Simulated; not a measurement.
# Cu36 slab: levels of theory, part 2 of 2

Aim: for Cu36 slab, compare levels of theory; the runs are relaxing the atoms and single point.

DFT PBE, scalar-relativistic, plane waves, PAW, and further levels as typed in the inputs.

## Step 3: Single point: LDA

It takes the final geometry of step 2.

input.yaml

```yaml
crystal:
  lattice:
    - [7.668573042, 0.0, 0.0]
    - [3.834286521, 6.6411790651, 0.0]
    - [0.0, 0.0, 23.2613636694]
  atoms:
    - { symbol: Cu, position: [0.0, 0.0, 0.3654127987] }
    - { symbol: Cu, position: [0.3333333333, 0.0, 0.3654127987] }
    - { symbol: Cu, position: [0.6666666667, 0.0, 0.3654127987] }
    - { symbol: Cu, position: [0.0, 0.3333333333, 0.3654127987] }
    - { symbol: Cu, position: [0.3333333333, 0.3333333333, 0.3654127987] }
    - { symbol: Cu, position: [0.6666666667, 0.3333333333, 0.3654127987] }
    - { symbol: Cu, position: [0.0, 0.6666666667, 0.3654127987] }
    - { symbol: Cu, position: [0.3333333333, 0.6666666667, 0.3654127987] }
    - { symbol: Cu, position: [0.6666666667, 0.6666666667, 0.3654127987] }
    - { symbol: Cu, position: [0.1111111111, 0.1111111111, 0.4551375996] }
    - { symbol: Cu, position: [0.4444444444, 0.1111111111, 0.4551375996] }
    - { symbol: Cu, position: [0.7777777778, 0.1111111111, 0.4551375996] }
    - { symbol: Cu, position: [0.1111111111, 0.4444444444, 0.4551375996] }
    - { symbol: Cu, position: [0.4444444444, 0.4444444444, 0.4551375996] }
    - { symbol: Cu, position: [0.7777777778, 0.4444444444, 0.4551375996] }
    - { symbol: Cu, position: [0.1111111111, 0.7777777778, 0.4551375996] }
    - { symbol: Cu, position: [0.4444444444, 0.7777777778, 0.4551375996] }
    - { symbol: Cu, position: [0.7777777778, 0.7777777778, 0.4551375996] }
    - { symbol: Cu, position: [-0.1111111111, 0.2222222222, 0.54425027] }
    - { symbol: Cu, position: [0.2222222222, 0.2222222222, 0.54425027] }
    - { symbol: Cu, position: [0.5555555556, 0.2222222222, 0.54425027] }
    - { symbol: Cu, position: [-0.1111111111, 0.5555555556, 0.54425027] }
    - { symbol: Cu, position: [0.2222222222, 0.5555555556, 0.54425027] }
    - { symbol: Cu, position: [0.5555555556, 0.5555555556, 0.54425027] }
    - { symbol: Cu, position: [-0.1111111111, 0.8888888889, 0.54425027] }
    - { symbol: Cu, position: [0.2222222222, 0.8888888889, 0.54425027] }
    - { symbol: Cu, position: [0.5555555556, 0.8888888889, 0.54425027] }
    - { symbol: Cu, position: [0.0, 0.0, 0.6334478792] }
    - { symbol: Cu, position: [0.3333333333, 0.0, 0.6334478792] }
    - { symbol: Cu, position: [0.6666666667, 0.0, 0.6334478792] }
    - { symbol: Cu, position: [0.0, 0.3333333333, 0.6334478792] }
    - { symbol: Cu, position: [0.3333333333, 0.3333333333, 0.6334478792] }
    - { symbol: Cu, position: [0.6666666667, 0.3333333333, 0.6334478792] }
    - { symbol: Cu, position: [0.0, 0.6666666667, 0.6334478792] }
    - { symbol: Cu, position: [0.3333333333, 0.6666666667, 0.6334478792] }
    - { symbol: Cu, position: [0.6666666667, 0.6666666667, 0.6334478792] }
scf:
  occupations: { method: gaussian, width: 0.1 }
output:
  forces: true
hamiltonian:
  xc: lda
kpoints:
  mp_grid: { grid: [4, 4, 1] }
efield:
  axis: 3
  dipole_correction: true
```

Run with:

```console
$ dft run input.yaml --threads 8 --pin off --max-ram 22528MiB --backend cpu --events-out ev --progress --plain --runs-dir out
```

Standard output, shortened:

```text
Warning: RAYON_NUM_THREADS=8 ignored (pool sized by the plan → 8); use --threads N
[...]
Pseudopotentials: kind: paw
Pseudopotential: Cu, paw, valence charge 19, recommended cutoff 420 eV (normal), Cu.paw
Functional definition: SPW92
[...]
Crystal: 36 atoms, lattice volume = 1184.663 Å³
Basis set: ecut = 420 eV, 23111 PW (Γ)
Bands: 378, of which v1, the nominal top of the filled ones, is band 342 counted from 1 (341 counted from 0)
Symmetry: 54 space group operations
Space group: P3m1 (ITA 156), of the structure as read, at distance tolerance 1.1e-4 Å
k-points: 4 of 16 (time reversal used)
[...]
SCF iter   1: F=—  HF=-235993.315517 eV  |F-HF|=—  |Δ(HF+E_count)|=         —  Δρ=1.44e-2  dr2=1.18e0  ethr=1.77e-3  p=0.002 e·Å  D=2.42e-4 V/Å  ΔV_dip=-0.01 eV  dr2_dipole=1.82e-5  V_vac-E_F(+/−)=5.13/5.14 eV  ⟨swp⟩=6.5  Hψ=6216  notcnv=0  defer=22
[...]
SCF converged after 11 iterations
Free energy (F): -235993.065342 eV
[...]
E sigma→0 (E₀):  -235993.023982 eV
Entropy (-TS):   -0.082720 eV (-2.298 meV/atom)
Fermi energy:    2.561880 eV
Dipole field:    D = 0.000244 V/Å  (p = 0.001594 e·Å, saw-weighted, corrected)
Work function:   Φ+ = 5.1752 eV   Φ− = 5.1809 eV
Levels:          The Fermi level and band energies are counted from a zero that moves with the ramp; work functions are not
[...]
--- Forces (eV/Å), atoms counted from 1 ---
  atom   1  Cu    -0.00000000    -0.00000000     0.54555167
  atom   2  Cu     0.00000000    -0.00000000     0.54555167
  atom   3  Cu     0.00000000    -0.00000000     0.54555167
  atom   4  Cu    -0.00000000    -0.00000000     0.54555167
  atom   5  Cu     0.00000000    -0.00000000     0.54555167
  atom   6  Cu     0.00000000    -0.00000000     0.54555167
  atom   7  Cu    -0.00000000    -0.00000000     0.54555167
  atom   8  Cu    -0.00000000    -0.00000000     0.54555167
[...]
```

Run time: 41 s. Hardware: 8 threads of Intel Xeon at 2.70GHz, shared host; peak memory 6.2 GiB.

## Step 4: Single point: RPBE

It takes the final geometry of step 2.

Changes to input.yaml since step 3:

```diff
@@ -47,3 +47,3 @@
 hamiltonian:
-  xc: lda
+  xc: rpbe
 kpoints:
```

Run with:

```console
$ dft run input.yaml --threads 8 --pin off --max-ram 22528MiB --backend cpu --events-out ev --progress --plain --runs-dir out
```

Standard output, shortened:

```text
Warning: RAYON_NUM_THREADS=8 ignored (pool sized by the plan → 8); use --threads N
[...]
[... 2 set-up lines as earlier in the session ...]
Functional definition: RPBE
[...]
Crystal: 36 atoms, lattice volume = 1184.663 Å³
Basis set: ecut = 420 eV, 23111 PW (Γ), exchange–correlation on 108×108×320 points (8 copies of the dense FFT grid, shifted against one another)
Bands: 378, of which v1, the nominal top of the filled ones, is band 342 counted from 1 (341 counted from 0)
[... 2 set-up lines as earlier in the session ...]
k-points: 4 of 16 (time reversal used)
[...]
SCF converged after 9 iterations
Free energy (F): -238685.862401 eV
[...]
E sigma→0 (E₀):  -238685.822728 eV
Entropy (-TS):   -0.079345 eV (-2.204 meV/atom)
Fermi energy:    3.119784 eV
Dipole field:    D = 0.000268 V/Å  (p = 0.001752 e·Å, saw-weighted, corrected)
Work function:   Φ+ = 4.6421 eV   Φ− = 4.6483 eV
Levels:          The Fermi level and band energies are counted from a zero that moves with the ramp; work functions are not
[...]
--- Forces (eV/Å), atoms counted from 1 ---
  atom   1  Cu    -0.00000000    -0.00000000    -0.12818866
  atom   2  Cu     0.00000000    -0.00000000    -0.12818866
  atom   3  Cu    -0.00000000    -0.00000000    -0.12818866
  atom   4  Cu    -0.00000000    -0.00000000    -0.12818866
  atom   5  Cu     0.00000000    -0.00000000    -0.12818866
  atom   6  Cu    -0.00000000    -0.00000000    -0.12818866
  atom   7  Cu    -0.00000000    -0.00000000    -0.12818866
  atom   8  Cu     0.00000000    -0.00000000    -0.12818866
[...]
```

Wall time 37 s (8 threads of Intel Xeon at 2.70GHz, shared host); peak memory 6.3 GiB.

## Step 5: Single point: PBE+D3(BJ)

It takes the final geometry of step 2.

Changes to input.yaml since step 4:

```diff
@@ -47,3 +47,4 @@
 hamiltonian:
-  xc: rpbe
+  xc: pbe
+  dispersion: d3bj
 kpoints:
```

Run with:

```console
$ dft run input.yaml --threads 8 --pin off --max-ram 22528MiB --backend cpu --events-out ev --progress --plain --runs-dir out
```

Standard output, shortened:

```text
Warning: RAYON_NUM_THREADS=8 ignored (pool sized by the plan → 8); use --threads N
[...]
[... 3 set-up lines as earlier in the session ...]
[...]
Crystal: 36 atoms, lattice volume = 1184.663 Å³
Basis set: ecut = 420 eV, 23111 PW (Γ), exchange–correlation on 108×108×320 points (8 copies of the dense FFT grid, shifted against one another)
Bands: 378, of which v1, the nominal top of the filled ones, is band 342 counted from 1 (341 counted from 0)
[... 2 set-up lines as earlier in the session ...]
k-points: 4 of 16 (time reversal used)
[...]
SCF converged after 10 iterations
Free energy (F): -238513.385756 eV
[...]
E sigma→0 (E₀):  -238513.345262 eV
Entropy (-TS):   -0.080989 eV (-2.250 meV/atom)
Fermi energy:    2.954169 eV
Dipole field:    D = 0.000241 V/Å  (p = 0.001578 e·Å, saw-weighted, corrected)
Work function:   Φ+ = 4.8142 eV   Φ− = 4.8198 eV
Levels:          The Fermi level and band energies are counted from a zero that moves with the ramp; work functions are not
[...]
--- Forces (eV/Å), atoms counted from 1 ---
  atom   1  Cu     0.00000000    -0.00000000     0.20124068
  atom   2  Cu    -0.00000000    -0.00000000     0.20124068
  atom   3  Cu    -0.00000000    -0.00000000     0.20124068
  atom   4  Cu     0.00000000    -0.00000000     0.20124068
  atom   5  Cu    -0.00000000    -0.00000000     0.20124068
  atom   6  Cu    -0.00000000    -0.00000000     0.20124068
  atom   7  Cu    -0.00000000    -0.00000000     0.20124068
  atom   8  Cu     0.00000000    -0.00000000     0.20124068
[...]
```

It took 36 s on 8 threads of Intel Xeon at 2.70GHz, shared host; peak memory 6.3 GiB.

## Step 6: Single point: r2SCAN

It takes the final geometry of step 2.

Changes to input.yaml since step 5:

```diff
@@ -47,4 +47,3 @@
 hamiltonian:
-  xc: pbe
-  dispersion: d3bj
+  xc: r2scan
 kpoints:
```

Run with:

```console
$ dft run input.yaml --threads 8 --pin off --max-ram 22528MiB --backend cpu --events-out ev --progress --plain --runs-dir out
```

Standard output, shortened:

```text
[...]
SCF converged after 11 iterations
Free energy (F): -238714.374588 eV
[...]
E sigma→0 (E₀):  -238714.337395 eV
Entropy (-TS):   -0.074387 eV (-2.066 meV/atom)
Fermi energy:    2.855761 eV
Dipole field:    D = 0.000255 V/Å  (p = 0.001672 e·Å, saw-weighted, corrected)
Work function:   Φ+ = 4.8444 eV   Φ− = 4.8504 eV
Levels:          The Fermi level and band energies are counted from a zero that moves with the ramp; work functions are not
[...]
--- Forces (eV/Å), atoms counted from 1 ---
  atom   1  Cu    -0.00000000    -0.00000000     0.29020230
  atom   2  Cu    -0.00000000    -0.00000000     0.29020230
  atom   3  Cu    -0.00000000    -0.00000000     0.29020230
  atom   4  Cu    -0.00000000    -0.00000000     0.29020230
  atom   5  Cu    -0.00000000    -0.00000000     0.29020230
  atom   6  Cu    -0.00000000    -0.00000000     0.29020230
  atom   7  Cu    -0.00000000    -0.00000000     0.29020230
  atom   8  Cu    -0.00000000    -0.00000000     0.29020230
[...]
```

It took 88 s on 8 threads of Intel Xeon at 2.70GHz, shared host; peak memory 9.7 GiB.

## Step 7: The runs side by side

What follows sums up all 2 parts.

```
step       level  energy (eV)  gap on the mesh (eV)     time
   2         PBE  -238497.871                  0.00  2.4 min
   3         LDA  -235993.024                   n/a     41 s
   4        RPBE  -238685.823                   n/a     37 s
   5  PBE+D3(BJ)  -238513.345                   n/a     36 s
   6      r2SCAN  -238714.337                   n/a     88 s
```

Totals of different systems or levels have different zeros; only balanced differences at one level mean anything.

In words: The rows set the runs side by side; convergence of the settings was not tested in this session.
